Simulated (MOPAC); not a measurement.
# C6H9ClO2Si (SMILES C=C[Si]1(CCl)OC=CCO1): a chain of runs, part 2 of 4

MOPAC 23.2.5. Earlier steps stand in the parts before.

## (4) Energy and one-electron properties at PM6-D3 (COSMO methanol) (run 3)

c6h9clo2si.mop reads:

```
PM6-D3 EPS=32.6 1SCF PI PL MULLIK THREADS=1 AUX(PRECISION=6)
C6H9ClO2Si

C      0.000000 1     0.000000 1     0.000000 1
C      1.332477 1     0.000000 1     0.000000 1
Si     2.434377 1     1.453204 1     0.000000 1
C      3.644934 1     1.272311 1    -1.397920 1
Cl     4.780988 1     2.671250 1    -1.504563 1
O      1.611835 1     2.923689 1    -0.135489 1
C      1.688094 1     3.961691 1     0.756929 1
C      2.433014 1     3.918134 1     1.871413 1
C      3.286016 1     2.770170 1     2.319687 1
O      3.180058 1     1.632397 1     1.446881 1
H     -0.614851 1     0.894854 1     0.026810 1
H     -0.593369 1    -0.909750 1    -0.023566 1
H      1.897459 1    -0.952990 1    -0.018741 1
H      4.252629 1     0.343992 1    -1.281510 1
H      3.101764 1     1.193559 1    -2.370957 1
H      1.059007 1     4.781354 1     0.407160 1
H      2.454852 1     4.775293 1     2.550813 1
H      4.366282 1     3.033830 1     2.322090 1
H      2.976449 1     2.389040 1     3.316998 1
```

On the command line:

```
mopac c6h9clo2si.mop
```

c6h9clo2si.out:

```text
MOPAC v23.2.5
PM6-D3 CALCULATION RESULTS

 *  PM6-D3     - CORRECT DISPERSION USING D3 METHOD
 *  EPS=32.6   - USE COSMO IMPLICIT SOLVATION MODEL
 *  1SCF       - DO 1 SCF AND THEN STOP
 *  THREADS=1  - MULTI-THREADING NOT USED
 *  AUX        - OUTPUT AUXILIARY INFORMATION
 *  MULLIK     - THE MULLIKEN ANALYSIS TO BE PERFORMED
 *  PI         - BONDS MATRIX, SPLIT INTO SIGMA-PI-DELL COMPONENTS, TO BE PRINTED
 *  PL         - MONITOR CONVERGENCE IN DENSITY MATRIX
PM6-D3 EPS=32.6 1SCF PI PL MULLIK THREADS=1 AUX(PRECISION=6)
 C6H9ClO2Si

   ATOM   CHEMICAL          X               Y               Z
  NUMBER   SYMBOL      (ANGSTROMS)     (ANGSTROMS)     (ANGSTROMS)

     1       C          0.00000000  *   0.00000000  *   0.00000000  *
     2       C          1.33247700  *   0.00000000  *   0.00000000  *
     3      Si          2.43437700  *   1.45320400  *   0.00000000  *
     4       C          3.64493400  *   1.27231100  *  -1.39792000  *
     5      Cl          4.78098800  *   2.67125000  *  -1.50456300  *
     6       O          1.61183500  *   2.92368900  *  -0.13548900  *
[... 11 lines of this table left out ...]
    18       H          4.36628200  *   3.03383000  *   2.32209000  *
    19       H          2.97644900  *   2.38904000  *   3.31699800  *

          CARTESIAN COORDINATES

    NO.       ATOM           X           Y           Z

     1         C          0.0000      0.0000      0.0000
     2         C          1.3325      0.0000      0.0000
     3        Si          2.4344      1.4532      0.0000
     4         C          3.6449      1.2723     -1.3979
     5        Cl          4.7810      2.6713     -1.5046
     6         O          1.6118      2.9237     -0.1355
[... 11 lines of this table left out ...]
    18         H          4.3663      3.0338      2.3221
    19         H          2.9764      2.3890      3.3170

           Empirical Formula: C6 H9 O2 Si Cl  =    19 atoms

      MOLECULAR POINT GROUP   :   C1

      RHF CALCULATION, NO. OF DOUBLY OCCUPIED LEVELS = 28

 ITERATION   1 PLS= 0.100E+01 0.000E+00 ENERGY     8198.913154 DELTAE 8098.9131540
 ITERATION   2 PLS= 0.113E+01 0.000E+00 ENERGY       41.480533 DELTAE-8157.4326206
 ITERATION   3 PLS= 0.820E-01 0.000E+00 ENERGY      -55.664351 DELTAE  -97.1448840
 ITERATION   4 PLS= 0.621E-01 0.000E+00 ENERGY     -185.272217 DELTAE -129.6078660
 ITERATION   5 PLS= 0.237E-01 0.000E+00 ENERGY     -114.575617 DELTAE   70.6965991
 ITERATION   6 PLS= 0.467E-01 0.000E+00 ENERGY     -118.237901 DELTAE   -3.6622831
 ITERATION   7 PLS= 0.214E-01 0.000E+00 ENERGY     -121.045825 DELTAE   -2.8079247
 ITERATION   8 PLS= 0.253E-02 0.000E+00 ENERGY     -119.490669 DELTAE    1.5551561
 ITERATION   9 PLS= 0.780E-03 0.000E+00 ENERGY     -119.495502 DELTAE   -0.0048332
 ITERATION  10 PLS= 0.340E-03 0.000E+00 ENERGY     -119.497517 DELTAE   -0.0020144
 ITERATION  11 PLS= 0.144E-03 0.000E+00 ENERGY     -119.496580 DELTAE    0.0009372
 ITERATION   1 PLS= 0.820E-04 0.000E+00 ENERGY     -125.940160 DELTAE -225.9401600
 ITERATION   2 PLS= 0.121E-01 0.000E+00 ENERGY     -126.624989 DELTAE   -0.6848293
 ITERATION   3 PLS= 0.549E-02 0.000E+00 ENERGY     -126.743869 DELTAE   -0.1188802
 ITERATION   4 PLS= 0.283E-02 0.000E+00 ENERGY     -126.816160 DELTAE   -0.0722901
 ITERATION   5 PLS= 0.433E-03 0.000E+00 ENERGY     -126.782388 DELTAE    0.0337719
 ITERATION   6 PLS= 0.327E-03 0.000E+00 ENERGY     -126.782616 DELTAE   -0.0002287
 ITERATION   7 PLS= 0.232E-03 0.000E+00 ENERGY     -126.783053 DELTAE   -0.0004368
 ITERATION   8 PLS= 0.266E-04 0.000E+00 ENERGY     -126.782765 DELTAE    0.0002886

 -------------------------------------------------------------------------------
 PM6-D3 EPS=32.6 1SCF PI PL MULLIK THREADS=1 AUX(PRECISION=6)
 C6H9ClO2Si

     1SCF WAS SPECIFIED, SO BFGS WAS NOT USED
     SCF FIELD WAS ACHIEVED

                              PM6-D3 CALCULATION

          FINAL HEAT OF FORMATION =       -126.78277 KCAL/MOL =    -530.45909 KJ/MOL
          VAN DER WAALS AREA      =        192.88 SQUARE ANGSTROMS

          DIELECTRIC ENERGY       =         -0.35899 EV
          COSMO AREA              =        192.88 SQUARE ANGSTROMS
          COSMO VOLUME            =        202.25 CUBIC ANGSTROMS

          IONIZATION POTENTIAL    =          9.661193 EV
          HOMO LUMO ENERGIES (EV) =         -9.661 -0.127
          NO. OF FILLED LEVELS    =         28
          MOLECULAR WEIGHT        =        176.6744         POINT GROUP:  C1

          MOLECULAR DIMENSIONS (Angstroms)

            Atom       Atom       Distance
            H    17    H    12     6.94542
           Cl     5    H    19     5.09897
            H    14    H    16     4.51283

          SCF CALCULATIONS        =          2

          WALL-CLOCK TIME         =      0.043 SECONDS
          COMPUTATION TIME        =      0.040 SECONDS

   ATOM   CHEMICAL          X               Y               Z
  NUMBER   SYMBOL      (ANGSTROMS)     (ANGSTROMS)     (ANGSTROMS)

     1       C          0.00000000  *   0.00000000  *   0.00000000  *
     2       C          1.33247700  *   0.00000000  *   0.00000000  *
     3      Si          2.43437700  *   1.45320400  *   0.00000000  *
     4       C          3.64493400  *   1.27231100  *  -1.39792000  *
     5      Cl          4.78098800  *   2.67125000  *  -1.50456300  *
     6       O          1.61183500  *   2.92368900  *  -0.13548900  *
[... 11 lines of this table left out ...]
    18       H          4.36628200  *   3.03383000  *   2.32209000  *
    19       H          2.97644900  *   2.38904000  *   3.31699800  *

                             CARTESIAN COORDINATES

   1    C        0.000000000     0.000000000     0.000000000
   2    C        1.332477000     0.000000000     0.000000000
   3   Si        2.434377000     1.453204000     0.000000000
   4    C        3.644934000     1.272311000    -1.397920000
   5   Cl        4.780988000     2.671250000    -1.504563000
   6    O        1.611835000     2.923689000    -0.135489000
[... 11 lines of this table left out ...]
  18    H        4.366282000     3.033830000     2.322090000
  19    H        2.976449000     2.389040000     3.316998000

           Empirical Formula: C6 H9 O2 Si Cl  =    19 atoms

      MOLECULAR POINT GROUP   :   C1

                  EIGENVALUES
 -30.95542 -29.45383 -27.04511 -26.87425 -26.59779 -24.50455 -23.86250 -21.23210
 -19.94861 -17.46395 -17.31207 -16.36117 -16.11381 -15.30510 -14.97983 -14.59875
 -14.43802 -14.10913 -13.73823 -13.12474 -12.61128 -11.88736 -11.60519 -10.96478
 -10.78449 -10.58408  -9.93622  -9.66119  -0.12722   0.41957   0.44867   0.62072
   1.09603   1.51758   1.94197   2.23822   2.32866   2.68054   3.57246   3.89659
   4.02877   4.48775   4.94565   5.11047   5.37924   5.40612   5.63979   5.65130
   5.72228   5.90285   6.01875   6.07419   6.30373   6.52801  89.59185  89.60137
  89.69002  90.03886  90.04284

              NET ATOMIC CHARGES AND DIPOLE CONTRIBUTIONS

  ATOM NO.   TYPE          CHARGE      No. of ELECS.   s-Pop       p-Pop       d-Pop
    1          C          -0.230124        4.2301     1.12394     3.10619
    2          C          -0.278393        4.2784     1.11594     3.16245
    3         Si           0.558276        3.4417     0.99828     1.30738     1.13606
    4          C          -0.328599        4.3286     1.11884     3.20975
    5         Cl          -0.194142        7.1941     1.98986     5.19834     0.00594
    6          O          -0.472126        6.4721     1.70542     4.76670
[... 11 lines of this table left out ...]
   18          H           0.145264        0.8547     0.85474
   19          H           0.145549        0.8545     0.85445
 DIPOLE           X         Y         Z       TOTAL
 POINT-CHG.    -2.029    -0.165     2.160     2.968
 HYBRID         0.168    -0.225    -0.559     0.625
 SUM           -1.861    -0.390     1.601     2.486

          ATOMIC ORBITAL ELECTRON POPULATIONS

     Atom    s        px        py        pz      x^2-y^2     xz        z^2       yz        xy
    1  C   1.12394   1.03084   1.13859   0.93676
    2  C   1.11594   1.02090   1.14778   0.99377
    3 Si   0.99828   0.46157   0.43247   0.41333   0.17776   0.26465   0.27770   0.14646   0.26949
    4  C   1.11884   1.04664   0.95372   1.20940
    5 Cl   1.98986   1.67310   1.53769   1.98755   0.00129   0.00066   0.00091   0.00065   0.00244
    6  O   1.70542   1.73351   1.44170   1.59150
    7  C   1.10809   0.94994   0.84605   0.85576
    8  C   1.12440   1.11839   1.10788   1.08833
    9  C   1.09446   1.06368   0.78821   0.92150
   10  O   1.68828   1.75243   1.52153   1.53923
   11  H   0.84868
   12  H   0.85451
   13  H   0.82954
   14  H   0.80822
   15  H   0.80629
   16  H   0.83095
   17  H   0.79936
   18  H   0.85474
   19  H   0.85445

          SIGMA-PI BOND-ORDER MATRIX

                 S-SIGMA    P-SIGMA      P-PI     S-SIGMA    P-SIGMA      P-PI
                  C  1       C  1       C  1       C  2       C  2       C  2
------------------------------------------------------------------------------
 S-SIGMA  C  1   0.978019
 P-SIGMA  C  1   0.000000   1.952192
   P-PI   C  1   0.000000   0.000000   0.979837
 S-SIGMA  C  2   0.095636   0.257171   0.000064   0.915932
 P-SIGMA  C  2   0.267277   0.368489   0.000014   0.000000   1.754398
   P-PI   C  2   0.000194   0.000006   0.941981   0.000000   0.000000   1.013068
 S-SIGMA Si  3   0.000054   0.000900   0.000131   0.092108   0.246478   0.001864
[... 33 lines of this table left out ...]
 S-SIGMA  H 15   0.000003   0.000243   0.000364   0.000070   0.000015   0.000256
 S-SIGMA  H 16   0.000000   0.000000   0.000013   0.000028   0.000183   0.000020

                  S-SIGMA    P-SIGMA      P-PI     S-SIGMA    P-SIGMA      P-PI
                    C  1       C  1       C  1       C  2       C  2       C  2
------------------------------------------------------------------------------
 S-SIGMA  H 17   0.000000   0.000000   0.000007   0.000085   0.000179   0.000084
 S-SIGMA  H 18   0.000004   0.000007   0.000175   0.000008   0.000036   0.000000
 S-SIGMA  H 19   0.000001   0.000008   0.000002   0.000008   0.000059   0.000024

                 S-SIGMA    P-SIGMA      P-PI     D-SIGMA      D-PI      D-DELL
                 Si  3      Si  3      Si  3      Si  3      Si  3      Si  3
------------------------------------------------------------------------------
 S-SIGMA Si  3   0.982124
 P-SIGMA Si  3   0.000000   1.401509
   P-PI  Si  3   0.000000   0.000000   0.526079
 D-SIGMA Si  3   0.000000   0.000000   0.000000   0.000000
   D-PI  Si  3   0.000000   0.000000   0.000000   0.000000   0.000000
  D-DELL Si  3   0.000000   0.000000   0.000000   0.000000   0.000000   0.000000
 S-SIGMA  C  4   0.075234   0.170686   0.000218   0.000000   0.000000   0.000000
[... 30 lines of this table left out ...]
 S-SIGMA  H 18   0.000925   0.001968   0.000889   0.000000   0.000000   0.000000
 S-SIGMA  H 19   0.001382   0.002336   0.000664   0.000000   0.000000   0.000000

                 S-SIGMA    P-SIGMA      P-PI     S-SIGMA    P-SIGMA      P-PI
                  C  4       C  4       C  4      Cl  5      Cl  5      Cl  5
------------------------------------------------------------------------------
 S-SIGMA  C  4   0.907126
 P-SIGMA  C  4   0.000000   2.586497
   P-PI   C  4   0.000000   0.000000   0.072199
 S-SIGMA Cl  5   0.002052   0.010081   0.000002   0.012234
 P-SIGMA Cl  5   0.136377   0.780214   0.000239   0.000000   0.941073
   P-PI  Cl  5   0.000001   0.000049   0.003140   0.000000   0.000000   0.009105
 D-SIGMA Cl  5   0.000000   0.000000   0.000000   0.000000   0.000000   0.000000
[... 24 lines of this table left out ...]
 S-SIGMA  H 18   0.000001   0.000025   0.000020   0.000000   0.000013   0.000004
 S-SIGMA  H 19   0.000015   0.000097   0.000004   0.000000   0.000000   0.000002

                 D-SIGMA      D-PI      D-DELL    S-SIGMA    P-SIGMA      P-PI
                 Cl  5      Cl  5      Cl  5       O  6       O  6       O  6
------------------------------------------------------------------------------
 D-SIGMA Cl  5   0.000000
   D-PI  Cl  5   0.000000   0.000000
  D-DELL Cl  5   0.000000   0.000000   0.000000
 S-SIGMA  O  6   0.000000   0.000000   0.000000   0.394115
 P-SIGMA  O  6   0.000000   0.000000   0.000000   0.000000   0.985978
   P-PI   O  6   0.000000   0.000000   0.000000   0.000000   0.000000   0.328291
 S-SIGMA  C  7   0.000000   0.000000   0.000000   0.013261   0.170692   0.000363
[... 18 lines of this table left out ...]
 S-SIGMA  H 18   0.000000   0.000000   0.000000   0.000005   0.000000   0.000863
 S-SIGMA  H 19   0.000000   0.000000   0.000000   0.000004   0.000000   0.000758

                 S-SIGMA    P-SIGMA      P-PI     S-SIGMA    P-SIGMA      P-PI
                  C  7       C  7       C  7       C  8       C  8       C  8
------------------------------------------------------------------------------
 S-SIGMA  C  7   0.962804
 P-SIGMA  C  7   0.000000   1.830819
   P-PI   C  7   0.000000   0.000000   1.044384
 S-SIGMA  C  8   0.112641   0.246684   0.000978   0.979470
 P-SIGMA  C  8   0.283856   0.328255   0.001996   0.000000   1.928063
   P-PI   C  8   0.001551   0.000009   0.899744   0.000000   0.000000   1.002731
 S-SIGMA  C  9   0.000125   0.000017   0.000027   0.057103   0.200326   0.001696
[... 12 lines of this table left out ...]
 S-SIGMA  H 18   0.000332   0.000019   0.009578   0.000244   0.000241   0.000786
 S-SIGMA  H 19   0.000480   0.000002   0.009046   0.000286   0.000252   0.000767

                 S-SIGMA    P-SIGMA      P-PI     S-SIGMA    P-SIGMA      P-PI
                  C  9       C  9       C  9       O 10       O 10       O 10
------------------------------------------------------------------------------
 S-SIGMA  C  9   0.968659
 P-SIGMA  C  9   0.000000   2.754047
   P-PI   C  9   0.000000   0.000000   0.077584
 S-SIGMA  O 10   0.007738   0.149310   0.000156   0.415929
 P-SIGMA  O 10   0.120847   0.540658   0.002441   0.000000   0.938267
   P-PI   O 10   0.000224   0.000309   0.024534   0.000000   0.000000   0.240396
 S-SIGMA  H 11   0.000000   0.000006   0.000009   0.000054   0.000003   0.000124
[... 6 lines of this table left out ...]
 S-SIGMA  H 18   0.284212   0.669386   0.001132   0.000260   0.001605   0.001691
 S-SIGMA  H 19   0.284363   0.669752   0.001102   0.000426   0.001273   0.001322

                 S-SIGMA    S-SIGMA    S-SIGMA    S-SIGMA    S-SIGMA    S-SIGMA
                  H 11       H 12       H 13       H 14       H 15       H 16
------------------------------------------------------------------------------
 S-SIGMA  H 11   0.976310
 S-SIGMA  H 12   0.000089   0.976594
 S-SIGMA  H 13   0.008341   0.001106   0.957251
 S-SIGMA  H 14   0.000000   0.000001   0.000045   0.950733
 S-SIGMA  H 15   0.000002   0.000004   0.000003   0.000756   0.949441
 S-SIGMA  H 16   0.000001   0.000002   0.000043   0.000031   0.000006   0.967096
 S-SIGMA  H 17   0.000001   0.000007   0.000007   0.000005   0.000002   0.000014
 S-SIGMA  H 18   0.000000   0.000003   0.000000   0.000028   0.000000   0.000116
 S-SIGMA  H 19   0.000003   0.000001   0.000025   0.000004   0.000050   0.000148

                 S-SIGMA    S-SIGMA    S-SIGMA
                  H 17       H 18       H 19
------------------------------------------
 S-SIGMA  H 17   0.957303
 S-SIGMA  H 18   0.000059   0.974829
 S-SIGMA  H 19   0.000024   0.000194   0.974885

           MULLIKEN POPULATION ANALYSIS

        MULLIKEN POPULATIONS AND CHARGES

      NO.  ATOM   POPULATION      CHARGE
        1    C     4.336742     -0.336742
        2    C     4.402150     -0.402150
        3   Si     3.086215      0.913785
        4    C     4.624445     -0.624445
        5   Cl     7.038060     -0.038060
        6    O     6.545631     -0.545631
[... 11 lines of this table left out ...]
       18    H     0.812496      0.187504
       19    H     0.811569      0.188431

 *                    *
 * JOB ENDED NORMALLY *
 *                    *

 TOTAL JOB TIME:             0.05 SECONDS

 == MOPAC DONE ==
```

It took 0.08 s on 1 thread of Arm Neoverse N1, shared host.

Atomic charges (e):

```
atom  program's own  Mulliken
  C1         -0.230    -0.337
  C2         -0.278    -0.402
 Si3         +0.558    +0.914
  C4         -0.329    -0.624
 Cl5         -0.194    -0.038
  O6         -0.472    -0.546
  C7         +0.240    +0.205
  C8         -0.439    -0.519
  C9         +0.132    +0.063
 O10         -0.501    -0.579
 H11         +0.151    +0.196
 H12         +0.145    +0.191
 H13         +0.170    +0.199
 H14         +0.192    +0.211
 H15         +0.194    +0.213
 H16         +0.169    +0.220
 H17         +0.201    +0.256
 H18         +0.145    +0.188
 H19         +0.146    +0.188
```

(Continued in part 3 of 4.)
